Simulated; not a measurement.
# CO on a two-dimensional sheet of WS₂ of the 1H type: a line through a two-coordinate scan, part 2 of 2

Aim: follow the energy of CO on a two-dimensional sheet of WS₂ of the 1H type (12 atoms of substrate and one adsorbate in a 2 × 2 cell) along one coordinate, distance C13-O14, with the other held at height of the CO axis above the plane of S5 = 2.08 Å.

DFT PBE+D3(BJ), scalar-relativistic, plane waves, PAW. The steps go on from the part before.

**5. Grid point (1.309 Å, 2.08 Å)**

The input, input.yaml:

```yaml
crystal:
  lattice:
    - [6.3189654414, 1.0e-10, 0.0]
    - [-3.1594827207, 5.4723845979, 0.0]
    - [0.0, 0.0, 21.1517812583]
  atoms:
    - { symbol: W, position: [0.0, 0.0, 0.2636132892] }
    - { symbol: W, position: [0.0, 0.5, 0.2636132892] }
    - { symbol: W, position: [0.5, 0.0, 0.2636132892] }
    - { symbol: W, position: [0.5, 0.5, 0.2636132892] }
    - { symbol: S, position: [0.1666666667, 0.3333333333, 0.3381172097] }
    - { symbol: S, position: [0.1666666667, 0.8333333333, 0.3381172097] }
    - { symbol: S, position: [0.6666666667, 0.3333333333, 0.3381172097] }
    - { symbol: S, position: [0.6666666667, 0.8333333333, 0.3381172097] }
    - { symbol: S, position: [0.1666666667, 0.3333333333, 0.1891093687] }
    - { symbol: S, position: [0.1666666667, 0.8333333333, 0.1891093687] }
    - { symbol: S, position: [0.6666666667, 0.3333333333, 0.1891093687] }
    - { symbol: S, position: [0.6666666667, 0.8333333333, 0.1891093687] }
    - { symbol: C, position: [0.6068664106, 0.8931335894, 0.4364540814] }
    - { symbol: O, position: [0.7264669227, 0.7735330773, 0.4364540814] }
basis:
  ecutwfc: 420
kpoints:
  mp_grid: { grid: [6, 6, 1] }
hamiltonian:
  xc: pbe
  dispersion: d3bj
scf:
  occupations: { method: gaussian, width: 0.05 }
output:
  forces: true
  eigenvalues: true
efield:
  axis: 3
  dipole_correction: true
  ramp_width: 0.04
```

Started as:

```
dft run input.yaml --threads 2 --pin off --max-ram 6144MiB --backend cpu --events-out ev --progress --plain --runs-dir out
```

What it wrote:

```text
Warning: RAYON_NUM_THREADS=2 ignored (pool sized by the plan → 2); use --threads N
Engine: dft, x86_64-unknown-linux-gnu
Pseudopotentials: kind: paw
Pseudopotential: W, paw, valence charge 14, recommended cutoff 420 eV (normal), W.paw
Pseudopotential: S, paw, valence charge 6, recommended cutoff 420 eV (normal), S.paw
Pseudopotential: C, paw, valence charge 4, recommended cutoff 420 eV (normal), C.paw
Pseudopotential: O, paw, valence charge 6, recommended cutoff 420 eV (normal), O.paw
Functional definition: PBE
  parameter kappa = 0.804
  parameter beta = 0.06672455060314922
  exchange = pbe_x(kappa = kappa, mu = beta*pi^2/3)
  correlation = pbe_c(beta = beta)
Crystal: 14 atoms, lattice volume = 731.425 Å³
Basis set: ecut = 420 eV, 14291 PW (Γ), exchange–correlation on 90×90×288 points (8 copies of the dense FFT grid, shifted against one another)
Bands: 71, of which v1, the nominal top of the filled ones, is band 57 counted from 1 (56 counted from 0)
Symmetry: 2 space group operations
Space group: Cm (ITA 8), of the structure as read, at distance tolerance 9.0e-5 Å
k-points: 13 of 36 (time reversal used)
Non-local potential: W, projectors of the file, l = 0: 3, l = 1: 2, l = 2: 2, l = 3: 1
Non-local potential: S, projectors of the file, l = 0: 2, l = 1: 2, l = 2: 2
Non-local potential: C, projectors of the file, l = 0: 2, l = 1: 2, l = 2: 1
Non-local potential: O, projectors of the file, l = 0: 2, l = 1: 2, l = 2: 1
PAW form: soft (Blöchl's): semilocal exchange-correlation on the pseudo side does not see the compensation charge
PAW one-centre angular grid: W, 590 points (default); XC on 64 Gauss nodes
PAW one-centre angular grid: S, 110 points (default); XC on 64 Gauss nodes
PAW one-centre angular grid: C, 110 points (default); XC on 64 Gauss nodes
PAW one-centre angular grid: O, 110 points (default); XC on 64 Gauss nodes
Initial density: superposition of atomic densities (neutral atoms: chi_scale 0, normalization atom), corrected by the library's trained network
Initial wavefunctions: pseudopotential atomic-orbital guess
Functional: x = pbe(κ = 0.804, μ = 0.2195149727645171), c = pbe(β = 0.06672455060314922)
SCF iter   1: F=—  HF=-49583.231633 eV  |F-HF|=—  |Δ(HF+E_count)|=         —  Δρ=5.19e-3  dr2=4.92e-1  ethr=1.77e-3  p=-0.201 e·Å  D=-4.98e-2 V/Å  ΔV_dip=1.05 eV  dr2_dipole=7.95e-2  V_vac-E_F(+/−)=5.83/4.78 eV  ⟨swp⟩=8.3  Hψ=4352  notcnv=0
efield: sawtooth ramp at fractional position 0.7928 (placed from the atoms, in the widest stretch of the axis that holds none; the zero of the levels goes with the place), width 0.0400; the density the first Hamiltonian is built on has a dipole p = -0.201 e·Å; the dipole correction subtracts the counter field D = -4.98e-2 V/Å, which shifts the + side's vacuum level by +1.05 eV against the − side's; the planar-averaged density in the ramp window peaks in size at 3.5e-5 e/Å³
preconditioner: auto → Resta (q_TF=auto, 2.001 Å⁻¹)  ε∞=3.2  [insulator: Δε(μ)=1.226 eV  Ē_g=8.293 eV  σ=0.050 eV  W_gap=1.00  n_scr=84 (ndim 8)  ℏωp=12.3 eV  f_vac=0.646  D(μ)=0.00/eV (n_scr^D=0)  ε∞_Penn≈3.2  vacuum switching on, ρ_ref=5.0e-3 e/Å³]
SCF iter   2: F=—  HF=-49583.181189 eV  |F-HF|=—  |Δ(HF+E_count)|=   5.04e-2  Δρ=3.61e-3  dr2=2.27e-1  ethr=4.31e-4  p=-0.046 e·Å  D=-1.15e-2 V/Å  ΔV_dip=0.24 eV  dr2_dipole=2.72e-2  V_vac-E_F(+/−)=5.23/4.99 eV  ⟨swp⟩=3.5  Hψ=1692  notcnv=0  defer=80
SCF iter   3: F=—  HF=-49583.162321 eV  |F-HF|=—  |Δ(HF+E_count)|=   1.89e-2  Δρ=1.79e-3  dr2=3.35e-2  ethr=1.99e-4  p=-0.096 e·Å  D=-2.37e-2 V/Å  ΔV_dip=0.50 eV  dr2_dipole=8.51e-3  V_vac-E_F(+/−)=5.30/4.80 eV  ⟨swp⟩=2.9  Hψ=1348  notcnv=0  defer=80
SCF iter   4: F=—  HF=-49583.163934 eV  |F-HF|=—  |Δ(HF+E_count)|=   1.61e-3  Δρ=1.01e-3  dr2=1.04e-2  ethr=2.94e-5  p=-0.058 e·Å  D=-1.44e-2 V/Å  ΔV_dip=0.30 eV  dr2_dipole=1.34e-4  V_vac-E_F(+/−)=5.15/4.85 eV  ⟨swp⟩=2.2  Hψ=1182  notcnv=0  defer=80
SCF iter   5: F=—  HF=-49583.163718 eV  |F-HF|=—  |Δ(HF+E_count)|=   2.17e-4  Δρ=3.80e-4  dr2=1.13e-3  ethr=9.16e-6  p=-0.053 e·Å  D=-1.32e-2 V/Å  ΔV_dip=0.28 eV  dr2_dipole=5.44e-5  V_vac-E_F(+/−)=5.07/4.80 eV  ⟨swp⟩=2.0  Hψ=1425  notcnv=0  defer=80
SCF iter   6: F=—  HF=-49583.163726 eV  |F-HF|=—  |Δ(HF+E_count)|=   8.96e-6  Δρ=1.38e-4  dr2=2.07e-4  ethr=9.93e-7  p=-0.049 e·Å  D=-1.21e-2 V/Å  ΔV_dip=0.26 eV  dr2_dipole=1.95e-6  V_vac-E_F(+/−)=5.04/4.79 eV  ⟨swp⟩=2.0  Hψ=1375  notcnv=0  defer=80
SCF iter   7: F=—  HF=-49583.163718 eV  |F-HF|=—  |Δ(HF+E_count)|=   8.92e-6  Δρ=9.54e-5  dr2=8.74e-5  ethr=1.82e-7  p=-0.048 e·Å  D=-1.18e-2 V/Å  ΔV_dip=0.25 eV  dr2_dipole=1.69e-7  V_vac-E_F(+/−)=5.03/4.78 eV  ⟨swp⟩=2.1  Hψ=1393  notcnv=0  defer=80
SCF iter   8: F=—  HF=-49583.163582 eV  |F-HF|=—  |Δ(HF+E_count)|=   1.36e-4  Δρ=2.10e-5  dr2=4.06e-6  ethr=7.67e-8  p=-0.047 e·Å  D=-1.17e-2 V/Å  ΔV_dip=0.25 eV  dr2_dipole=1.53e-7  V_vac-E_F(+/−)=5.02/4.78 eV  ⟨swp⟩=2.0  Hψ=1426  notcnv=0  defer=80
SCF iter   9: F=—  HF=-49583.163582 eV  |F-HF|=—  |Δ(HF+E_count)|=   4.26e-7  Δρ=8.79e-6  dr2=6.90e-7  ethr=3.56e-9  p=-0.047 e·Å  D=-1.17e-2 V/Å  ΔV_dip=0.25 eV  dr2_dipole=1.82e-9  V_vac-E_F(+/−)=5.02/4.78 eV  ⟨swp⟩=2.2  Hψ=1261  notcnv=0  defer=80
SCF iter  10: F=—  HF=-49583.163583 eV  |F-HF|=—  |Δ(HF+E_count)|=   2.41e-7  Δρ=6.81e-6  dr2=9.50e-7  ethr=6.06e-10  p=-0.047 e·Å  D=-1.17e-2 V/Å  ΔV_dip=0.25 eV  dr2_dipole=4.39e-10  V_vac-E_F(+/−)=5.02/4.78 eV  ⟨swp⟩=2.0  Hψ=1298  notcnv=0  defer=80
SCF iter  11: F=-49583.163583 eV  HF=-49583.163582 eV  |F-HF|=2.88e-8  |Δ(HF+E_count)|=   1.02e-7  Δρ=1.57e-6  dr2=1.32e-8  ethr=8.77e-11  p=-0.047 e·Å  D=-1.17e-2 V/Å  ΔV_dip=0.25 eV  dr2_dipole=2.92e-10  V_vac-E_F(+/−)=5.02/4.78 eV  ⟨swp⟩=13.9  Hψ=4890  notcnv=0
SCF 1 converged in 11 iterations: F = -49583.163583 eV  dr2 = 1.32e-8
SCF converged after 11 iterations
Free energy (F): -49583.163583 eV
Harris-Foulkes:  -49583.163582 eV  (|F-HF|=2.88e-8)
Internal energy: -49583.163583 eV  (E = F + TS)
E sigma→0 (E₀):  -49583.163583 eV
Fermi energy:    0.303670 eV
Dipole field:    D = -0.011643 V/Å  (p = -0.047063 e·Å, saw-weighted, corrected)
Work function:   Φ+ = 5.0214 eV   Φ− = 4.7751 eV
Levels:          The Fermi level and band energies are counted from a zero that moves with the ramp; work functions are not
--- Per-component energies (eV) ---
  E_band       = -2054.459258
  E_kinetic    = 2916.611909
  E_local      = -73832.354408  (includes V_loc(G=0)·N_el)
  E_nonlocal   = 306.670330
  E_hartree    = 35471.999816
  E_xc         = -1966.630277
  E_vxc        = -1808.396082  (∫ρ·V_xc dr)
  E_paw        = -39307.614660  (= ΣΔE_a)
  E_vpaw       = -580.026524  (= ΣTr[D̂ρ^β])
  E_aug_tail   = 0.002105  (compensation charges beyond the density's cutoff)
  E_efield     = 0.000274  (sawtooth field / dipole correction)
  E_vefield    = -0.954200  (∫n·V_field dr)
  E_ewald      = 26832.157131
  E_disp       = -4.005802  (pairwise vdW)
  E_smearing   = -0.000000  (= −TS)
  E_closure    = -0.000000  (closes the sum)
  Σ components = -49583.163583   (vs F -49583.163583, Δ=0.00e0)
--- Forces (eV/Å), atoms counted from 1 ---
  atom   1  W     -0.20965233     0.05524687     0.01771978
  atom   2  W     -0.02596731     0.01499223    -0.02815376
  atom   3  W      0.08059317    -0.04653049    -0.48296217
  atom   4  W     -0.15267136     0.15394081     0.01771978
  atom   5  S     -0.02172802     0.01254468     0.04968795
  atom   6  S      0.09027940    -0.04200257     0.07841843
  atom   7  S      0.08151499    -0.05718297     0.07841843
  atom   8  S     -1.18373053     0.68342714    -4.40511283
  atom   9  S      0.04929064    -0.02845796    -0.00985468
  atom  10  S     -0.00874778     0.03007316     0.00760206
  atom  11  S     -0.03041801    -0.00746078     0.00760206
  atom  12  S     -0.00562840     0.00324956    -0.13196720
  atom  13  C      7.73127009    -4.46365087     0.36408457
  atom  14  O     -6.39440920     3.69181388     4.43675961
  max |Σ_I F_I| component: 3.80e-5 eV/Å
--- Band table (eV; the first three rows and the last of 13) ---
  k-point 0: bands = ["-74.5711", "-74.5594", "-74.5451", "-74.4684", "-39.0504", "-39.0186", "-39.0101", "-38.8697", "-38.8231", "-38.7957", "-38.7644", "-38.7542", "-38.7455", "-38.7287", "-38.6587", "-38.6441", "-21.9230", "-15.4972", "-13.9253", "-13.4585", "-13.2788", "-13.2643", "-13.1005", "-13.0544", "-13.0386", "-9.3355", "-7.5913", "-7.2692", "-7.1540", "-7.1489", "-6.3728", "-6.0800", "-5.8953", "-5.7309", "-5.2700", "-5.1438", "-4.9607", "-4.5051", "-4.2061", "-4.0410", "-4.0277", "-3.9933", "-3.4526", "-3.4450", "-2.8365", "-2.8281", "-2.7546", "-2.2289", "-2.2112", "-1.9825", "-1.9057", "-1.8629", "-1.8497", "-1.5886", "-1.5808", "-1.1860", "-0.2751", "1.3408", "1.5296", "2.2958", "2.3169", "2.3260", "2.3329", "2.3475", "2.4266", "2.5224", "2.7386", "2.7855", "2.8877", "3.4539", "3.4760"]
  k-point 1: bands = ["-74.5702", "-74.5600", "-74.5452", "-74.4685", "-39.0349", "-39.0017", "-38.9939", "-38.8658", "-38.8257", "-38.7962", "-38.7722", "-38.7677", "-38.7468", "-38.7302", "-38.6797", "-38.6511", "-21.9229", "-15.3814", "-13.8928", "-13.5480", "-13.3650", "-13.2839", "-13.1408", "-13.0654", "-13.0436", "-9.3251", "-7.5017", "-7.0904", "-6.9976", "-6.9724", "-6.3121", "-6.0270", "-5.8764", "-5.6947", "-5.2509", "-5.1022", "-4.9492", "-4.5055", "-4.2632", "-4.0221", "-3.9979", "-3.9241", "-3.7477", "-3.3369", "-3.0163", "-2.7940", "-2.7761", "-2.5389", "-2.5065", "-2.4018", "-2.2100", "-1.9601", "-1.8376", "-1.5370", "-1.3516", "-1.1656", "-0.3649", "1.2417", "1.5178", "2.1679", "2.1979", "2.2244", "2.2412", "2.2747", "2.4009", "2.4994", "2.5870", "2.7628", "2.8493", "3.4319", "3.5479"]
  k-point 2: bands = ["-74.5678", "-74.5619", "-74.5455", "-74.4687", "-39.0013", "-38.9648", "-38.9398", "-38.8556", "-38.8346", "-38.8049", "-38.8026", "-38.7963", "-38.7418", "-38.7378", "-38.7285", "-38.6635", "-21.9227", "-15.0524", "-14.0275", "-13.7334", "-13.4306", "-13.3016", "-13.2670", "-13.0694", "-13.0321", "-9.3059", "-7.3174", "-6.7009", "-6.6251", "-6.5074", "-6.1066", "-5.9938", "-5.9018", "-5.5079", "-5.1311", "-5.0315", "-4.8956", "-4.5431", "-4.4492", "-4.3440", "-4.0470", "-3.9848", "-3.6992", "-3.5208", "-3.4331", "-3.3166", "-3.0248", "-2.8321", "-2.6678", "-2.6296", "-2.2746", "-2.1974", "-1.8991", "-1.4788", "-1.2642", "-1.2034", "-0.6809", "1.0469", "1.4403", "1.8307", "1.9792", "1.9849", "2.0403", "2.1311", "2.2184", "2.4430", "2.7877", "2.8024", "3.0088", "3.0646", "3.1510"]
  k-point 12: bands = ["-74.5687", "-74.5594", "-74.5471", "-74.4688", "-38.9814", "-38.9424", "-38.8731", "-38.8534", "-38.8506", "-38.8439", "-38.8211", "-38.8087", "-38.7582", "-38.7280", "-38.7269", "-38.6863", "-21.9226", "-14.6147", "-14.5075", "-13.6620", "-13.4718", "-13.3582", "-13.2987", "-13.0821", "-13.0130", "-9.2853", "-7.2078", "-6.5558", "-6.3757", "-6.1244", "-6.0312", "-5.9337", "-5.8318", "-5.3027", "-5.1386", "-5.0897", "-4.7744", "-4.7662", "-4.5959", "-4.4084", "-4.1197", "-4.0969", "-3.9949", "-3.9717", "-3.4707", "-3.3164", "-3.2762", "-2.6104", "-2.5865", "-2.5674", "-2.4877", "-2.3176", "-1.7285", "-1.5426", "-1.2642", "-1.2321", "-1.1503", "1.1576", "1.3525", "1.7234", "1.8822", "1.8984", "1.9513", "1.9958", "2.2862", "2.6384", "2.6454", "2.7573", "2.8211", "2.9954", "3.1341"]
```

Wall time 37 s (2 threads of Intel Xeon Platinum 8259CL at 2.50GHz (Skylake/Cascade Lake), shared host); peak memory 1.3 GiB.

Read from this run: gap on the mesh 1.16 eV; ionisation potential 5.60 eV (top face), 5.35 eV (bottom face); electron affinity 4.44 eV (top face), 4.19 eV (bottom face); dipole along +c -0.047 e·Å per cell.

**6. Point (1.571 Å, 2.08 Å)**

Changes to input.yaml since step 5:

```diff
@@ -18,4 +18,4 @@
     - { symbol: S, position: [0.6666666667, 0.8333333333, 0.1891093687] }
-    - { symbol: C, position: [0.6068664106, 0.8931335894, 0.4364540814] }
-    - { symbol: O, position: [0.7264669227, 0.7735330773, 0.4364540814] }
+    - { symbol: C, position: [0.5948972227, 0.9051027773, 0.4364540814] }
+    - { symbol: O, position: [0.7384361107, 0.7615638893, 0.4364540814] }
 basis:
```

Started as:

```
dft run input.yaml --threads 2 --pin off --max-ram 6144MiB --backend cpu --events-out ev --progress --plain --runs-dir out
```

What it wrote (excerpt; [...] marks lines left out):

```text
Warning: RAYON_NUM_THREADS=2 ignored (pool sized by the plan → 2); use --threads N
[...]
[... 6 set-up lines as earlier in the session ...]
[...]
Crystal: 14 atoms, lattice volume = 731.425 Å³
Basis set: ecut = 420 eV, 14291 PW (Γ), exchange–correlation on 90×90×288 points (8 copies of the dense FFT grid, shifted against one another)
Bands: 71, of which v1, the nominal top of the filled ones, is band 57 counted from 1 (56 counted from 0)
[... 2 set-up lines as earlier in the session ...]
[...]
SCF converged after 11 iterations
Free energy (F): -49580.740056 eV
[...]
E sigma→0 (E₀):  -49580.740056 eV
Fermi energy:    -0.037846 eV
Dipole field:    D = -0.036895 V/Å  (p = -0.149134 e·Å, saw-weighted, corrected)
Work function:   Φ+ = 5.6875 eV   Φ− = 4.9071 eV
Levels:          The Fermi level and band energies are counted from a zero that moves with the ramp; work functions are not
[...]
--- Forces (eV/Å), atoms counted from 1 ---
  atom   1  W     -0.23473368     0.10513108     0.21043038
  atom   2  W     -0.04366247     0.02520854     0.00660258
  atom   3  W      0.01052103    -0.00607432    -0.66010100
  atom   4  W     -0.20841303     0.15071979     0.21043038
  atom   5  S     -0.00714719     0.00412643     0.03187982
  atom   6  S      0.11262956    -0.03857704     0.09752506
  atom   7  S      0.08972348    -0.07825154     0.09752506
  atom   8  S     -1.37767365     0.79540025    -1.96186664
[...]
--- Band table (eV; the first three rows and the last of 13) ---
[...]
```

It took 34 s on 2 threads of Intel Xeon Platinum 8259CL at 2.50GHz (Skylake/Cascade Lake), shared host; peak memory 1.3 GiB.

This gives gap on the mesh 0.63 eV (a mesh can miss band crossings, so it may be none); dipole along +c -0.149 e·Å per cell.

**7. The run at (1.885 Å, 2.08 Å)**

Changes to input.yaml since step 6:

```diff
@@ -18,4 +18,4 @@
     - { symbol: S, position: [0.6666666667, 0.8333333333, 0.1891093687] }
-    - { symbol: C, position: [0.5948972227, 0.9051027773, 0.4364540814] }
-    - { symbol: O, position: [0.7384361107, 0.7615638893, 0.4364540814] }
+    - { symbol: C, position: [0.5805524706, 0.9194475294, 0.4364540814] }
+    - { symbol: O, position: [0.7527808627, 0.7472191373, 0.4364540814] }
 basis:
```

Started as:

```
dft run input.yaml --threads 2 --pin off --max-ram 6144MiB --backend cpu --events-out ev --progress --plain --runs-dir out
```

What it wrote (excerpt; [...] marks lines left out):

```text
Warning: RAYON_NUM_THREADS=2 ignored (pool sized by the plan → 2); use --threads N
[...]
[... 6 set-up lines as earlier in the session ...]
[...]
Crystal: 14 atoms, lattice volume = 731.425 Å³
Basis set: ecut = 420 eV, 14291 PW (Γ), exchange–correlation on 90×90×288 points (8 copies of the dense FFT grid, shifted against one another)
Bands: 71, of which v1, the nominal top of the filled ones, is band 57 counted from 1 (56 counted from 0)
[... 2 set-up lines as earlier in the session ...]
[...]
SCF converged after 13 iterations
Free energy (F): -49578.369561 eV
[...]
E sigma→0 (E₀):  -49578.369557 eV
Entropy (-TS):   -0.000008 eV (-0.001 meV/atom)
Fermi energy:    -0.268223 eV
Dipole field:    D = -0.057194 V/Å  (p = -0.231183 e·Å, saw-weighted, corrected)
Work function:   Φ+ = 6.1722 eV   Φ− = 4.9624 eV
Levels:          The Fermi level and band energies are counted from a zero that moves with the ramp; work functions are not
[...]
--- Forces (eV/Å), atoms counted from 1 ---
  atom   1  W     -0.13351331     0.10506406     0.37968644
  atom   2  W     -0.07248790     0.04185091     0.06425292
  atom   3  W     -0.12855133     0.07421914    -0.72568515
  atom   4  W     -0.15774480     0.06309388     0.37968644
  atom   5  S      0.00238757    -0.00137846     0.02251893
  atom   6  S      0.09044291    -0.01813426     0.11096417
  atom   7  S      0.06092619    -0.06925873     0.11096417
  atom   8  S     -1.14727693     0.66238065     0.65315049
[...]
--- Band table (eV; the first three rows and the last of 13) ---
[...]
```

Wall time 39 s (2 threads of Intel Xeon Platinum 8259CL at 2.50GHz (Skylake/Cascade Lake), shared host); peak memory 1.3 GiB.

Read from this run: gap on the mesh 0.26 eV (a mesh can miss band crossings, so it may be none); dipole along +c -0.231 e·Å per cell.

**8. The line in numbers**

What follows sums up all 2 parts.

```
distance C13-O14 (Å)  step  energy (eV)  slope (eV per Å)  band gap on the k-mesh (eV)  dipole moment (e·Å)
               1.040     3          0.8             −16.9                         1.57                 0.07
               1.140     4          0.0              −1.6                         1.46                 0.03
               1.309     5          0.7               8.2                         1.16                −0.05
               1.571     6          3.2               9.0                         0.63                −0.15
               1.885     7          5.5               6.2                         0.26                −0.23
```

Energies count from the lowest point of the line. Slopes come from the forces (and the stress, where the cell changes), not from differences of energies.

The lowest point of the line is at 1.140 Å. The highest point computed, at 1.885 Å, lies 5.5 eV above the lowest. This is one cut through a surface in two coordinates; the map's lowest point lies off it. The gap on the mesh closes on part of the grid. The runs have no spin polarisation; an open-shell atom or a torn bond's fragment regains its moment more than about 2.3 Å from its partners, so points where that holds lie too high, by up to some tenths of an eV; an intact closed-shell molecule is not affected. These runs have no spin-orbit coupling; with W it would split and shift bands. Where forces pass 15 eV/Å atoms stand far too close, the PAW spheres overlap strongly and those numbers are rough.

These are semilocal Kohn-Sham gaps, which aren't the measured quantity. Such gaps usually fall short of the measured ones.
